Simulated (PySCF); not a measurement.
# C₇H₁₁F: runs on many settings, part 3 of 3

PySCF 2.14.0. Atoms count from 0. The steps go on from the part before.

### 6 NMR shieldings: BLYP/pcSseg-0

What the job is given:

```
{"job": {"kind": "nmr", "xc": "BLYP", "basis": "pcSseg-0", "pop": false, "scf": {"conv": 1e-15, "max_cycle": 86}}, "charge": 0, "multiplicity": 1}
C      2.376713     0.096711    -0.198194
C      1.438982     0.049839     0.284415
F      1.411047     0.003638     1.368450
C      0.355295     0.036806    -0.216654
C     -0.365034     0.961597     0.177105
C     -1.490244     0.484227     0.326378
C     -1.434388    -0.638790    -0.156591
C     -0.283032    -0.977282     0.056312
H      2.431085     0.133978    -1.053867
H      3.110869     0.098478     0.249765
H      0.458237     0.087791    -1.083241
H     -0.065038     1.277828     0.932190
H     -0.364306     1.612974    -0.401975
H     -1.680473     0.428137     1.175832
H     -2.103376     0.972869    -0.053666
H     -2.015473    -1.182385     0.198023
H     -1.576655    -0.606388    -1.017477
H     -0.180103    -1.171590     0.901052
H     -0.031949    -1.661038    -0.421916
```

Level: GIAO BLYP/pcSseg-0 NMR shielding, non-relativistic, gas phase.

The program printed:

```text
final grid: 149152 points
cycle   1  E = -370.2201501963  dE =  6.591e+00  |g| = 1.418e+00  |ddm| = 1.005e+01
cycle   2  E = -369.7639143994  dE =  4.562e-01  |g| = 2.014e+00  |ddm| = 7.634e+00
cycle   3  E = -370.6746306764  dE = -9.107e-01  |g| = 2.205e-01  |ddm| = 6.374e+00
cycle   4  E = -370.6835952902  dE = -8.965e-03  |g| = 9.628e-02  |ddm| = 1.294e+00
cycle   5  E = -370.6855830947  dE = -1.988e-03  |g| = 2.709e-02  |ddm| = 3.732e-01
cycle   6  E = -370.6857141450  dE = -1.311e-04  |g| = 6.845e-03  |ddm| = 1.369e-01
cycle   7  E = -370.6857222950  dE = -8.150e-06  |g| = 1.283e-03  |ddm| = 4.218e-02
cycle   8  E = -370.6857225913  dE = -2.963e-07  |g| = 3.051e-04  |ddm| = 5.692e-03
cycle   9  E = -370.6857226125  dE = -2.123e-08  |g| = 3.961e-05  |ddm| = 1.889e-03
cycle  10  E = -370.6857226129  dE = -3.417e-10  |g| = 1.249e-05  |ddm| = 2.461e-04
cycle  11  E = -370.6857226129  dE = -2.535e-11  |g| = 2.778e-06  |ddm| = 3.484e-05
cycle  12  E = -370.6857226129  dE = -3.070e-12  |g| = 4.978e-07  |ddm| = 2.173e-05
cycle  13  E = -370.6857226129  dE = -2.842e-12  |g| = 8.753e-08  |ddm| = 3.338e-06
cycle  14  E = -370.6857226129  dE =  3.297e-12  |g| = 1.988e-08  |ddm| = 3.888e-07
cycle  15  E = -370.6857226129  dE = -1.137e-12  |g| = 1.732e-08  |ddm| = 7.168e-08
cycle  16  E = -370.6857226129  dE = -2.387e-12  |g| = 2.359e-08  |ddm| = 8.421e-08
cycle  17  E = -370.6857226129  dE =  3.297e-12  |g| = 8.295e-09  |ddm| = 1.093e-07
cycle  18  E = -370.6857226129  dE =  1.023e-12  |g| = 4.374e-09  |ddm| = 2.434e-08
cycle  19  E = -370.6857226129  dE =  1.819e-12  |g| = 2.540e-09  |ddm| = 1.192e-08
cycle  20  E = -370.6857226129  dE = -2.274e-12  |g| = 1.819e-09  |ddm| = 4.542e-09
cycle  21  E = -370.6857226129  dE =  0.000e+00  |g| = 1.811e-09  |ddm| = 1.191e-08
converged SCF energy = -370.6857226129

GIAO shielding tensors (ppm)
atom      isotropic    diamagn.    paramagn.     s11        s22        s33       span
  0 C      150.672     252.423    -101.751     76.474    181.747    193.796    117.321
  1 C       57.481     249.796    -192.315    -78.035     93.384    157.095    235.130
  2 F      317.986     485.162    -167.176    226.178    251.744    476.036    249.859
  3 C      189.441     266.489     -77.048    171.775    177.778    218.769     46.995
  4 C      209.452     250.853     -41.401    171.703    222.619    234.035     62.332
  5 C      214.187     257.801     -43.613    186.954    220.645    234.963     48.009
  6 C      205.969     252.207     -46.238    184.538    206.981    226.387     41.849
  7 C      197.117     246.433     -49.316    171.722    205.182    214.447     42.725
  8 H       37.168      39.526      -2.357     34.081     35.120     42.305      8.224
  9 H       37.058      41.219      -4.161     32.441     34.636     44.097     11.656
 10 H       39.428      41.518      -2.090     34.299     36.685     47.300     13.001
 11 H       40.298      35.970       4.329     33.624     39.748     47.523     13.900
 12 H       40.269      38.032       2.237     33.364     37.926     49.518     16.154
 13 H       40.217      37.589       2.628     33.002     37.769     49.881     16.879
 14 H       40.439      38.470       1.969     33.626     36.671     51.021     17.395
 15 H       40.362      38.670       1.692     34.055     35.762     51.269     17.214
 16 H       40.299      37.769       2.531     34.431     36.950     49.517     15.086
 17 H       40.242      35.365       4.877     34.146     40.189     46.391     12.245
 18 H       40.538      38.175       2.363     34.433     37.382     49.799     15.365
```

Run time: 28 s. Hardware: 1 thread of Intel Xeon Platinum 8375C at 2.90GHz, shared host; peak memory 0.49 GiB.

A normal end doesn't make this result sound: all coordinates were scaled by 0.8. Its HOMO lies at -5.71 eV, against -9.57 eV in step 4 (wB97X/IGLO-II), a different level, so the two don't compare directly.

### 7 Results

The summary covers parts 1 to 3.

| quantity | value |
| --- | --- |
| largest coupling of the table (PBE0/cc-pVDZ) | 1J(C,F) C1–F2, -224.9 Hz |
| 13C shifts against TMS (wB97X/IGLO-II, means over atoms taken as alike) | 179.4, 94.9, 48.1, 32.4, 29.2 ppm |
| 1H shifts against TMS (wB97X/IGLO-II, means over atoms taken as alike) | 4.60, 4.41, 2.65, 1.90, 1.80, 1.79, 1.65 ppm |
| 19F shifts against CFCl3 (wB97X/IGLO-II) | -104.1 ppm |
| property runs in this session | 5, of which 1 failed and 2 gave unsound results |

**Reading.** Single values in the summary come from the first sound run of each kind (PBE0/cc-pVDZ; wB97X/IGLO-II), which need not be the best level. Of the pairs tabulated at PBE0/cc-pVDZ, C1–F2 couples most strongly (-224.9 Hz; Fermi contact -219.0 Hz). Couplings across rotatable bonds belong to this one conformer; where others are populated, the observed values are averages. Couplings from bases without tight functions are rough.
